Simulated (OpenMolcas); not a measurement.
# Ni³⁺ among point charges: CASSCF and CASPT2 levels and susceptibility, part 2 of 2

Aim: the splitting of the states of Ni³⁺ in the field of 5 point charges, its lowest levels with spin-orbit coupling and its magnetic susceptibility.

OpenMolcas 26.06; ANO-RCC-VTZP, DKH2, active space 7 electrons in 5 orbitals (3d), orbitals: per spin and parity. Surroundings: 5 point charges of -1.2 e arranged as a square pyramid (C4v), 1.88 Å from the ion, with the axial distance 2.181 Å. The steps go on from the part before.

### Step 6. CASPT2: IPEA 0.25, imaginary shift 0.1 (closed shells correlated: 3s 3p)

The input, a.inp:

```
>>> COPY JOB001 $Project.JobIph
&CASPT2
Multistate=10 1 2 3 4 5 6 7 8 9 10
NoMult
Frozen=5
IPEA=0.25
Imaginary=0.1
MaxIter=60
WThr=0.0 0.3 0.05
PrWF=0.5
NoMix
>>> COPY JOB002 $Project.JobIph
&CASPT2
Multistate=40 1 2 3 4 5 6 7 8 9 10 11 12 13 14 15 16 17 18 19 20 21 22
23 24 25 26 27 28 29 30 31 32 33 34 35 36 37 38 39 40
NoMult
Frozen=5
IPEA=0.25
Imaginary=0.1
MaxIter=60
WThr=0.0 0.3 0.05
PrWF=0.5
NoMix
```

Output, shortened:

```text
[...]
      Active orbitals                            5
[...]
      E2 (Variational):          -0.5316938447
      Total energy:           -1522.4858341834
[...]
::    CASPT2 Root  1     Total energy:  -1522.48583418
::    CASPT2 Root  2     Total energy:  -1522.48543444
[...]
::    CASPT2 Root 27     Total energy:  -1522.35288978
::    CASPT2 Root 28     Total energy:  -1522.35288978
::    CASPT2 Root 29     Total energy:  -1522.28591502
::    CASPT2 Root 30     Total energy:  -1522.28591502
```

Time for this run: 10 s (1 thread of Arm Neoverse V1, shared host).

SS-CASPT2: lowest energy less the reference's lowest, -0.5317 hartree; reference weights 0.944 to 0.952.

States without spin-orbit coupling:

```csv
state,degeneracy,E (cm-1),free-ion L (%)
quartet,1,0,F (99)
quartet,2,88,F (99)
quartet,1,1978,F (100)
quartet,2,2685,F (100)
quartet,1,4007,F (100)
quartet,2,17872,P (99)
doublet,1,19611,G (90)
doublet,1,19670,G (94)
doublet,2,20134,G (95)
doublet,1,20620,G (97)
doublet,1,21097,G (99)
doublet,2,21195,G (96)
doublet,1,21225,G (98)
quartet,1,24019,P (99)
doublet,2,24490,H (89)
doublet,2,24524,P (62)
doublet,1,24933,H (58)
doublet,1,25154,P (56)
doublet,1,26980,H (91)
doublet,1,27491,D (96)
doublet,2,28035,H (96)
doublet,1,28708,H (98)
doublet,1,28832,D (97)
doublet,1,29058,D (97)
```

With spin-orbit coupling:

```json
{"E (cm-1)": "0", "Degeneracy": "2", "2S+1": "4", "g": "1.56 6.55 6.55"}
{"E (cm-1)": "180", "Degeneracy": "2", "2S+1": "4", "g": "1.99 1.99 4.24"}
{"E (cm-1)": "640", "Degeneracy": "2", "2S+1": "4", "g": "1.60 1.60 7.09"}
{"E (cm-1)": "1140", "Degeneracy": "2", "2S+1": "4", "g": "2.85 4.40 4.40"}
{"E (cm-1)": "1580", "Degeneracy": "2", "2S+1": "4", "g": "0.96 0.96 4.33"}
{"E (cm-1)": "1870", "Degeneracy": "2", "2S+1": "4", "g": "2.62 2.72 2.72"}
{"E (cm-1)": "2690", "Degeneracy": "2", "2S+1": "4", "g": "2.27 2.27 5.06"}
{"E (cm-1)": "2940", "Degeneracy": "2", "2S+1": "4", "g": "1.27 1.27 6.62"}
{"E (cm-1)": "3110", "Degeneracy": "2", "2S+1": "4", "g": "2.23 2.23 3.10"}
{"E (cm-1)": "3500", "Degeneracy": "2", "2S+1": "4", "g": "0.19 0.19 6.89"}
{"E (cm-1)": "3890", "Degeneracy": "2", "2S+1": "4", "g": "1.99 3.85 3.85"}
{"E (cm-1)": "4570", "Degeneracy": "2", "2S+1": "4", "g": "1.39 2.55 2.55"}
{"E (cm-1)": "5390", "Degeneracy": "2", "2S+1": "4", "g": "0.06 0.06 3.69"}
{"E (cm-1)": "5530", "Degeneracy": "2", "2S+1": "4", "g": "1.01 2.28 2.28"}
{"E (cm-1)": "18510", "Degeneracy": "2", "2S+1": "4", "g": "0.08 0.08 7.99"}
{"E (cm-1)": "18640", "Degeneracy": "2", "2S+1": "4", "g": "0.08 0.08 3.99"}
{"E (cm-1)": "18820", "Degeneracy": "2", "2S+1": "4", "g": "0.26 1.59 1.59"}
{"E (cm-1)": "19110", "Degeneracy": "2", "2S+1": "4", "g": "1.74 1.74 3.71"}
{"E (cm-1)": "20200", "Degeneracy": "2", "2S+1": "2", "g": "3.19 3.19 5.48"}
{"E (cm-1)": "20370", "Degeneracy": "2", "2S+1": "2", "g": "2.28 2.93 2.93"}
{"E (cm-1)": "20830", "Degeneracy": "2", "2S+1": "2", "g": "2.98 3.63 3.63"}
{"E (cm-1)": "21540", "Degeneracy": "2", "2S+1": "2", "g": "0.21 0.21 6.27"}
{"E (cm-1)": "21630", "Degeneracy": "2", "2S+1": "2", "g": "1.23 3.31 3.31"}
{"E (cm-1)": "21800", "Degeneracy": "2", "2S+1": "2", "g": "0.69 5.16 5.16"}
```

Powder χT (cm³ K/mol): 2.80 at 2 K, 2.85 at 5 K, 2.95 at 10 K, 3.13 at 20 K, 3.68 at 50 K, 4.29 at 100 K, 4.58 at 150 K, 4.73 at 200 K, 4.82 at 250 K, 4.87 at 300 K.

### Step 7. The methods side by side

A. CASSCF
B. SS-CASPT2, IPEA 0.25, imaginary shift 0.1 (closed shells correlated: 3s 3p)

```
method  ground state  first state of that spin (cm-1)  first gap with spin-orbit (cm-1)  χT at 300 K
     A       quartet                    quartet 635.7                             211.0         4.75
     B       quartet                    quartet 87.73                             185.0         4.87
```

### Step 8. Summary of results

This closing draws on all 2 parts.

```
                                            quantity                                                                        value
                                              method  SS-CASPT2, IPEA 0.25, imaginary shift 0.1 (closed shells correlated: 3s 3p)
                              spin-free ground state                                          quartet, 1-fold in its orbital part
first state of the same spin within the active space                                                         quartet at 87.7 cm⁻¹
                                        lowest level                                                 2-fold, g = 1.56, 6.55, 6.55
                                          next level                                                                   185.0 cm⁻¹
                                         χT at 300 K                                                               4.87 cm³ K/mol
                           effective moment at 300 K                                                                      6.24 μB
```

Cost by method:

```csv
method,time of its own steps,time with the reference
A. CASSCF,11 s,11 s
"B. SS-CASPT2, IPEA 0.25, imaginary shift 0.1, +3s 3p",10 s,21 s
```

Times are of one thread on a shared host.

What this shows: The spin-free ground state (quartet) comes to 99 % from free-ion F terms and keeps the highest spin of the shell. χT at 300 K is 4.87, against 1.88 cm³ K/mol for the spin alone, so orbital moment adds to it. An active space of the d shell alone favours high spin; real ions in strong fields can be low spin. The field of point charges can differ much from that of real complexes. With metal d orbitals alone active, the gaps between spin states are rough; where two lie within a few thousand cm-1, their order is open. This is an electrostatic model: the charges have no orbitals.
